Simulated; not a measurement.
# HfTeSe: the cost of one run

Computed with an electronic-structure code (DFT PBE, scalar-relativistic, plane waves, PAW, unless a step's input says otherwise).

### Step 1. Starting point

The structure is tetragonal, space group P4/mmm (No. 123). Conventional cell: a = 4.660 Å, b = 4.660 Å, c = 4.675 Å, α = 90.00°, β = 90.00°, γ = 90.00°. Hf (site symmetry 4/mmm) is surrounded by 4 Te at 3.30 Å. Around Te (site symmetry 4/mmm) lie 2 Se at 2.34 Å and 4 Hf at 3.30 Å. Se (site symmetry 4/mmm) is surrounded by 2 Te at 2.34 Å.

Coordinates:

```cif
data_structure
_symmetry_space_group_name_H-M 'P 1'
_symmetry_Int_Tables_number 1
_cell_length_a 4.6601
_cell_length_b 4.6601
_cell_length_c 4.6751
_cell_angle_alpha 90.000
_cell_angle_beta 90.000
_cell_angle_gamma 90.000
_cell_volume 101.53
loop_
_atom_site_label
_atom_site_type_symbol
_atom_site_fract_x
_atom_site_fract_y
_atom_site_fract_z
_atom_site_occupancy
Hf1 Hf 0.50000 0.50000 0.00000 1
Te1 Te 0.00000 0.00000 0.00000 1
Se1 Se 0.00000 0.00000 0.50000 1
```

The cell is invented: random cell by space group and Wyckoff sites (P4/mmm, No. 123). The dimensions are guesses.

### Step 2. The guess as it stands, on a coarse mesh

The input, input.yaml:

```yaml
crystal:
  lattice:
    - [4.66014289, 0.0, 0.0]
    - [0.0, 4.66014289, 0.0]
    - [0.0, 0.0, 4.67513592]
  atoms:
    - { symbol: Hf, position: [0.5, 0.5, 0.0] }
    - { symbol: Te, position: [0.0, 0.0, 0.0] }
    - { symbol: Se, position: [0.0, 0.0, 0.5] }
basis:
  ecutwfc: 420
kpoints:
  mp_grid: { grid: [4, 4, 4] }
hamiltonian:
  xc: pbe
scf:
  occupations: { method: gaussian, width: 0.1 }
  lower_state_search: "off"
output:
  forces: true
  stress: true
  eigenvalues: true
```

On the command line:

```
$ dft run input.yaml --threads 1 --pin off --max-ram 2560MiB --backend cpu --events-out ev --progress --plain --runs-dir out
```

Q: Estimate wall time and peak memory on 1 thread of Intel Xeon Platinum 8259CL at 2.50GHz (Skylake/Cascade Lake), shared host.

About 4.7 s, with a peak of 0.46 GiB.
